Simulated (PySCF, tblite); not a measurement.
# C5H13GeNSi: geometry, infrared bands and NMR shifts

Wanted: the infrared bands and NMR shifts of C5H13GeNSi (`C[CH2][GeH2][C]#CCN[SiH3]`), by calculation.

The runs use tblite 0.8.0 and PySCF 2.14.0, with density-fitted response routines of our own; the level of theory stands in each step. All values are computed, except where a source is named. Atoms count from 0, in the outputs and in this text.

## Step 1: The starting structure

21 atoms, charge 0, multiplicity 1; geometry from: force field or distance geometry start.

Bonds of the start (Å): C0–C1 1.51, C1–Ge2 1.96, Ge2–C3 1.89, C3–C4 1.20, C4–C5 1.46, C5–N6 1.47, N6–Si7 1.81, C0–H8 1.11, C0–H9 1.12, C0–H10 1.10, C1–H11 1.11, C1–H12 1.13, Ge2–H13 1.56, Ge2–H14 1.54, C5–H15 1.10, C5–H16 1.12, N6–H17 1.04, Si7–H18 1.47, Si7–H19 1.47, Si7–H20 1.47.

## Step 2: Geometry optimisation with GFN2-xTB

The job: settings as JSON, then the geometry in Å.

```
{"job": {"kind": "relax", "xc": "GFN2-xTB", "basis": "xTB"}, "charge": 0, "multiplicity": 1}
C     -3.042500     0.885200    -0.844600
C     -3.300800    -0.364200    -0.031000
Ge    -2.101300    -1.808900    -0.594200
C     -0.311300    -1.274200    -0.342000
C      0.832100    -0.943800    -0.157700
C      2.218300    -0.525600     0.036800
N      2.264200     0.900900     0.374100
Si     3.965500     1.393600     0.722500
H     -3.230200     0.680600    -1.918600
H     -3.745000     1.690200    -0.505100
H     -2.008400     1.235700    -0.710900
H     -4.352500    -0.701000    -0.145400
H     -3.115700    -0.154000     1.062500
H     -2.344400    -2.100000    -2.103200
H     -2.407100    -3.070500     0.236800
H      2.793900    -0.724500    -0.880900
H      2.645000    -1.129800     0.873200
H      1.962200     1.437800    -0.463400
H      4.799400     1.116600    -0.450900
H      4.473600     0.638600     1.881300
H      3.996000     2.834200     1.022300
```

Started as:

```sh
OMP_NUM_THREADS=1 python probes_run.py task.json out
```

The driver reads the jobs from task.json and runs them one after another.

Output:

```text
step      E/eV     max force
  0    -648.63022    1.939
  1    -648.76175    1.174
  2    -648.80744    2.138
  3    -648.82996    1.795
  4    -648.85983    0.605
  5    -648.87666    0.294
  6    -648.89791    0.721
  7    -648.91665    0.701
  8    -648.93584    0.369
  9    -648.94903    0.240
 10    -648.95645    0.224
 11    -648.96107    0.214
 12    -648.96571    0.183
 13    -648.97044    0.223
 14    -648.97424    0.200
 15    -648.97677    0.125
 16    -648.97860    0.096
 17    -648.98008    0.088
 18    -648.98130    0.100
 19    -648.98231    0.093
 20    -648.98319    0.098
 21    -648.98409    0.076
 22    -648.98506    0.082
 23    -648.98606    0.074
 24    -648.98702    0.074
 25    -648.98796    0.078
 26    -648.98888    0.067
 27    -648.98986    0.084
 28    -648.99096    0.083
 29    -648.99215    0.077
 30    -648.99335    0.080
 31    -648.99448    0.087
 32    -648.99547    0.065
 33    -648.99636    0.070
 34    -648.99721    0.072
 35    -648.99795    0.079
 36    -648.99853    0.074
 37    -648.99898    0.051
 38    -648.99936    0.053
 39    -648.99975    0.049
 40    -649.00017    0.040
 41    -649.00058    0.044
 42    -649.00095    0.044
 43    -649.00126    0.037
 44    -649.00152    0.037
 45    -649.00175    0.037
 46    -649.00200    0.042
 47    -649.00227    0.037
 48    -649.00253    0.037
 49    -649.00277    0.034
 50    -649.00300    0.034
 51    -649.00325    0.038
 52    -649.00353    0.035
 53    -649.00379    0.034
 54    -649.00398    0.033
 55    -649.00414    0.030
 56    -649.00429    0.034
 57    -649.00443    0.029
 58    -649.00455    0.022
 59    -649.00465    0.022
 60    -649.00480    0.032
 61    -649.00504    0.045
 62    -649.00538    0.049
 63    -649.00570    0.042
 64    -649.00592    0.034
 65    -649.00609    0.030
 66    -649.00628    0.040
 67    -649.00656    0.045
 68    -649.00687    0.043
 69    -649.00712    0.030
 70    -649.00729    0.028
 71    -649.00747    0.036
 72    -649.00769    0.040
 73    -649.00795    0.039
 74    -649.00819    0.039
 75    -649.00840    0.031
 76    -649.00863    0.036
 77    -649.00895    0.047
 78    -649.00932    0.038
 79    -649.00962    0.040
 80    -649.00983    0.036
 81    -649.01001    0.042
 82    -649.01028    0.041
 83    -649.01053    0.036
 84    -649.01077    0.029
 85    -649.01092    0.024
 86    -649.01103    0.021
 87    -649.01114    0.025
 88    -649.01130    0.033
 89    -649.01147    0.029
 90    -649.01163    0.029
 91    -649.01175    0.025
 92    -649.01186    0.023
 93    -649.01199    0.028
 94    -649.01214    0.026
 95    -649.01230    0.029
 96    -649.01245    0.031
 97    -649.01265    0.034
 98    -649.01293    0.039
 99    -649.01325    0.046
100    -649.01351    0.041
101    -649.01365    0.029
102    -649.01373    0.024
103    -649.01383    0.022
104    -649.01402    0.034
105    -649.01423    0.043
106    -649.01440    0.049
107    -649.01446    0.119
108    -649.01459    0.025
109    -649.01468    0.031
110    -649.01480    0.053
111    -649.01494    0.039
112    -649.01509    0.030
113    -649.01522    0.041
114    -649.01532    0.041
115    -649.01538    0.017
116    -649.01544    0.017
117    -649.01549    0.035
118    -649.01557    0.043
119    -649.01563    0.026
120    -649.01568    0.014
121    -649.01573    0.023
122    -649.01578    0.034
123    -649.01584    0.035
124    -649.01589    0.018
125    -649.01592    0.009
```

The steps of the relaxation: (not every step is listed)

```
step  energy from step 0 (eV)  largest force (eV/Å)
   0                   0.0000                1.9387
   1                  -0.1315                1.1736
   2                  -0.1772                2.1382
   3                  -0.1997                1.7954
   4                  -0.2296                0.6046
   5                  -0.2464                0.2938
   6                  -0.2677                0.7214
   7                  -0.2864                0.7010
   8                  -0.3056                0.3688
  19                  -0.3521                0.0930
  30                  -0.3631                0.0798
  41                  -0.3704                0.0441
  52                  -0.3733                0.0350
  63                  -0.3755                0.0425
  74                  -0.3780                0.0391
  85                  -0.3807                0.0236
  96                  -0.3822                0.0315
 107                  -0.3842                0.1187
 118                  -0.3854                0.0425
 120                  -0.3855                0.0140
 121                  -0.3855                0.0226
 122                  -0.3856                0.0340
 123                  -0.3856                0.0348
 124                  -0.3857                0.0185
 125                  -0.3857                0.0091
```

Close pairs (by a distance rule), those that changed most:

```
   bond  before (Å)  after (Å)  change (Å)
 N6–Si7       1.805      1.716      -0.090
Ge2–H13       1.556      1.505      -0.051
 C1–H12       1.129      1.092      -0.037
Ge2–H14       1.541      1.505      -0.037
  C0–H9       1.121      1.089      -0.032
 N6–H17       1.040      1.009      -0.031
 C5–H16       1.117      1.094      -0.022
  C0–H8       1.109      1.089      -0.020
```

The next job starts from the end point, and lists it.

## Step 3: Infrared spectrum with GFN2-xTB

The job: settings as JSON, then the geometry in Å.

```
{"job": {"kind": "ir", "xc": "GFN2-xTB", "basis": "xTB"}, "charge": 0, "multiplicity": 1}
C     -2.912802     0.975330    -0.775051
C     -3.198302    -0.267565     0.056449
Ge    -2.106999    -1.819004    -0.510451
C     -0.262851    -1.388757    -0.404884
C      0.904942    -1.099765    -0.318187
C      2.298691    -0.693346    -0.234030
N      2.412724     0.734293    -0.027622
Si     3.709535     1.474905     0.816661
H     -3.143574     0.798378    -1.824551
H     -3.511132     1.817901    -0.431423
H     -1.860630     1.246532    -0.701075
H     -4.256293    -0.528154    -0.012585
H     -2.990288    -0.060682     1.108094
H     -2.388576    -2.212117    -1.935741
H     -2.345188    -3.026153     0.355432
H      2.815636    -1.020884    -1.151734
H      2.770723    -1.197832     0.614326
H      1.928945     1.254713    -0.743691
H      5.017460     1.385895     0.143860
H      3.806869     0.772241     2.096971
H      3.302189     2.871017     0.940951
```

Output:

```text
mode    cm-1     km/mol
  1      -7.7      0.73
  2      27.4      0.20
  3      39.1      0.37
  4      65.3      0.19
  5      94.7      0.65
  6     141.0      0.57
  7     145.1      1.68
  8     206.7      0.94
  9     214.5      1.34
 10     226.3      5.19
 11     269.0     12.75
 12     301.2      3.98
 13     382.1      4.25
 14     428.8     75.09
 15     461.9    121.32
 16     518.8     17.87
 17     560.0     25.40
 18     568.3     37.15
 19     604.7     76.74
 20     630.6     22.94
 21     667.3    227.87
 22     742.1    191.48
 23     744.7    246.96
 24     808.3    334.65
 25     827.6    141.81
 26     830.5    189.45
 27     862.6    243.41
 28     944.2     13.10
 29     968.9     19.81
 30    1008.2      7.10
 31    1040.7      6.14
 32    1069.0      6.01
 33    1145.1    121.75
 34    1159.2      9.01
 35    1232.6      6.04
 36    1258.6      5.47
 37    1289.4      5.39
 38    1367.1     98.35
 39    1414.9      0.89
 40    1444.2      0.26
 41    1462.1      0.16
 42    1500.9      1.94
 43    1503.8      2.53
 44    1942.7    336.32
 45    1996.1    518.03
 46    2163.4    422.63
 47    2253.1    241.91
 48    2287.1    329.44
 49    2295.3     80.93
 50    2816.5     70.31
 51    2945.4     29.26
 52    2949.7     44.98
 53    2964.2     30.99
 54    3008.8     54.63
 55    3010.7     52.51
 56    3018.7     22.12
 57    3450.2      4.33
```

The strongest bands and the atoms that carry them (share of the mass-weighted mode):

```
cm⁻¹  km/mol                         atoms
 745   247.0            H20 51 %, H19 39 %
 808   334.6  H18 37 %, H20 36 %, H19 14 %
 863   243.4    N6 29 %, Si7 28 %, C5 17 %
1943   336.3            H13 52 %, H14 48 %
1996   518.0            H14 51 %, H13 47 %
2163   422.6                      H18 94 %
2253   241.9                      H19 94 %
2287   329.4                      H20 95 %
```

## Step 4: Shielding tensors: PBE0/pcSseg-1

Settings changed since step 3:

```diff
@@ -1,2 +1,2 @@
-{"job": {"kind": "ir", "xc": "GFN2-xTB", "basis": "xTB"}, "charge": 0, "multiplicity": 1}
+{"job": {"kind": "nmr", "xc": "PBE0", "basis": "pcSseg-1"}, "charge": 0, "multiplicity": 1}
 C     -2.912802     0.975330    -0.775051
```

Method: GIAO PBE0/pcSseg-1 NMR shielding, non-relativistic, gas phase.

Output:

```text
coarse grid: 76984 points
cycle   1  E = -2618.4804992479  dE =  8.708e-03  |g| = 9.964e-01  |ddm| = 4.515e+00
cycle   2  E = -2618.4322258884  dE =  4.827e-02  |g| = 1.069e+00  |ddm| = 1.524e+00
cycle   3  E = -2618.5860859600  dE = -1.539e-01  |g| = 1.198e-01  |ddm| = 9.425e-01
cycle   4  E = -2618.5879015787  dE = -1.816e-03  |g| = 7.546e-02  |ddm| = 1.422e-01
cycle   5  E = -2618.5890535034  dE = -1.152e-03  |g| = 2.051e-02  |ddm| = 6.102e-02
cycle   6  E = -2618.5891518274  dE = -9.832e-05  |g| = 5.866e-03  |ddm| = 2.035e-02
cycle   7  E = -2618.5891590578  dE = -7.230e-06  |g| = 7.070e-04  |ddm| = 5.342e-03
final grid: 161832 points
cycle   8  E = -2618.5891410858  dE = -1.696e-08  |g| = 7.572e-04  |ddm| = 2.946e-03
cycle   9  E = -2618.5891409665  dE =  1.194e-07  |g| = 1.043e-03  |ddm| = 1.734e-03
cycle  10  E = -2618.5891412194  dE = -2.529e-07  |g| = 1.694e-04  |ddm| = 9.478e-04
cycle  11  E = -2618.5891412259  dE = -6.497e-09  |g| = 5.267e-05  |ddm| = 1.729e-04
cycle  12  E = -2618.5891412266  dE = -6.667e-10  |g| = 5.957e-06  |ddm| = 4.673e-05
converged SCF energy = -2618.5891412266

GIAO shielding tensors (ppm)
atom      isotropic    diamagn.    paramagn.     s11        s22        s33       span
  0 C      174.641     249.052     -74.411    166.679    170.059    187.187     20.508
  1 C      176.355     250.676     -74.321    171.197    176.845    181.023      9.827
  2 Ge    1515.014    2754.764   -1239.750   1434.055   1494.692   1616.295    182.240
  3 C      101.110     269.769    -168.659     22.507     24.839    255.984    233.477
  4 C       69.790     268.238    -198.448    -39.139    -26.824    275.333    314.473
  5 C      148.451     250.129    -101.677    129.719    143.141    172.495     42.776
  6 N      245.994     327.729     -81.735    204.098    243.686    290.197     86.099
  7 Si     404.851     880.426    -475.575    357.633    380.438    476.480    118.847
  8 H       30.660      30.580       0.080     26.257     28.715     37.008     10.751
  9 H       30.237      29.176       1.061     25.133     27.256     38.322     13.189
 10 H       30.262      34.503      -4.241     24.412     30.429     35.944     11.531
 11 H       30.768      28.223       2.545     25.247     28.604     38.452     13.205
 12 H       30.528      32.426      -1.898     26.046     28.466     37.072     11.027
 13 H       27.595      29.011      -1.416     21.009     22.687     39.089     18.080
 14 H       27.414      28.537      -1.123     20.353     22.346     39.542     19.189
 15 H       27.662      28.046      -0.384     21.645     27.761     33.579     11.934
 16 H       28.291      30.629      -2.338     23.063     29.197     32.613      9.550
 17 H       31.907      37.131      -5.224     23.169     31.658     40.895     17.726
 18 H       26.977      27.368      -0.391     23.098     24.809     33.024      9.926
 19 H       27.143      29.647      -2.505     23.298     26.281     31.850      8.552
 20 H       27.061      29.429      -2.367     23.364     25.587     32.234      8.870
```

It took 81 s on 1 thread of Arm Neoverse N1, shared host; peak memory 0.98 GiB.

Shifts follow as δ = σ(reference) − σ, with reference shieldings (ppm) from runs at the same level and on the same kind of geometry: 1H TMS 31.72, 13C TMS 186.9, 29Si TMS 349.2, 15N NH3 267.7, 73Ge GeMe4 1331. The references are single molecules in the gas phase, so shifts against H2O, NH3, PH3, H3PO4 or CFCl3 are not on the usual liquid scales and can be off by tens of ppm. Atoms listed in one row are averaged.

```
        atoms                                    environment  σ (ppm)  δ (ppm)
           C4                                  alkyne carbon     69.8    117.1
           C3                                  alkyne carbon    101.1     85.8
           C5                propargylic sp3 CH2 bonded to N    148.5     38.5
           C0                                  methyl carbon    174.6     12.3
           C1                           sp3 CH2 bonded to Ge    176.4     10.6
H18, H19, H20              hydrogen on a silicon bonded to N    27.06     4.66
     H13, H14          hydrogen on a germanium bonded to 2 C    27.50     4.21
     H15, H16  hydrogen on a propargylic sp3 CH2 bonded to N    27.98     3.74
  H8, H9, H10                    hydrogen on a methyl carbon    30.39     1.33
     H11, H12            hydrogen on an sp3 CH2 bonded to Ge    30.65     1.07
          H17         hydrogen on a nitrogen bonded to C, Si    31.91    -0.19
          Ge2                   germanium bonded to 2 C, 2 H     1515     -184
           N6                    nitrogen bonded to C, Si, H    246.0     21.7
          Si7                       silicon bonded to N, 3 H    404.9    -55.7
```

Charges from the same density, by scheme (e):

```
atoms  Mulliken    IAO  Hirshfeld  ESP fit
   C0     -0.28  -0.41      -0.12    -0.12
   C1     -0.52  -0.49      -0.14    -0.03
  Ge2      0.51   0.66       0.36     0.32
   C3     -0.35  -0.34      -0.18    -0.23
   C4     -0.12  -0.02      -0.04    -0.17
   C5      0.02  -0.15      -0.01     0.28
   N6     -0.68  -0.67      -0.24    -0.67
  Si7      0.62   0.75       0.35     0.44
```

Mayer bond orders: C0–C1 1.03, C1–Ge2 0.97, Ge2–C3 0.83, C3–C4 2.70, C4–C5 1.12, C5–N6 1.00, N6–Si7 1.00.

## Step 5: Results

| quantity | value |
| --- | --- |
| strongest single infrared mode (GFN2-xTB) | 1996 cm⁻¹, 518 km/mol |
| zero-point energy (GFN2-xTB) | 97.6 kcal/mol |
| 13C shifts against TMS (PBE0/pcSseg-1) | 117.1, 85.8, 38.5, 12.3, 10.6 ppm |
| 1H shifts against TMS (PBE0/pcSseg-1, means over atoms taken as alike) | 4.66, 4.21, 3.74, 1.33, 1.07, -0.19 ppm |
| 73Ge shifts against GeMe4 (PBE0/pcSseg-1) | -184 ppm |
| 15N shifts against NH3 (PBE0/pcSseg-1) | 21.7 ppm |
| 29Si shifts against TMS (PBE0/pcSseg-1) | -55.7 ppm |

**Reading.** Relaxing lowered the energy by 0.386 eV in 125 steps; the close pair that moved most is N6–Si7, from 1.805 to 1.716 Å. The lowest mode is slightly imaginary (8i cm⁻¹), a soft motion within the noise of the Hessian, so the minimum is not strictly shown. The strongest single mode, at 1996 cm⁻¹, moves mainly H14 and H13. GFN2-xTB is a fitted tight-binding method: band positions and strengths are rough. Its intensities can rank the bands wrongly. At PBE0/pcSseg-1: The largest span, 314 ppm, is at C4, where the paramagnetic term is -198 ppm. Spin-orbit coupling is left out, which matters for shieldings and couplings at and beside the heavy atoms.
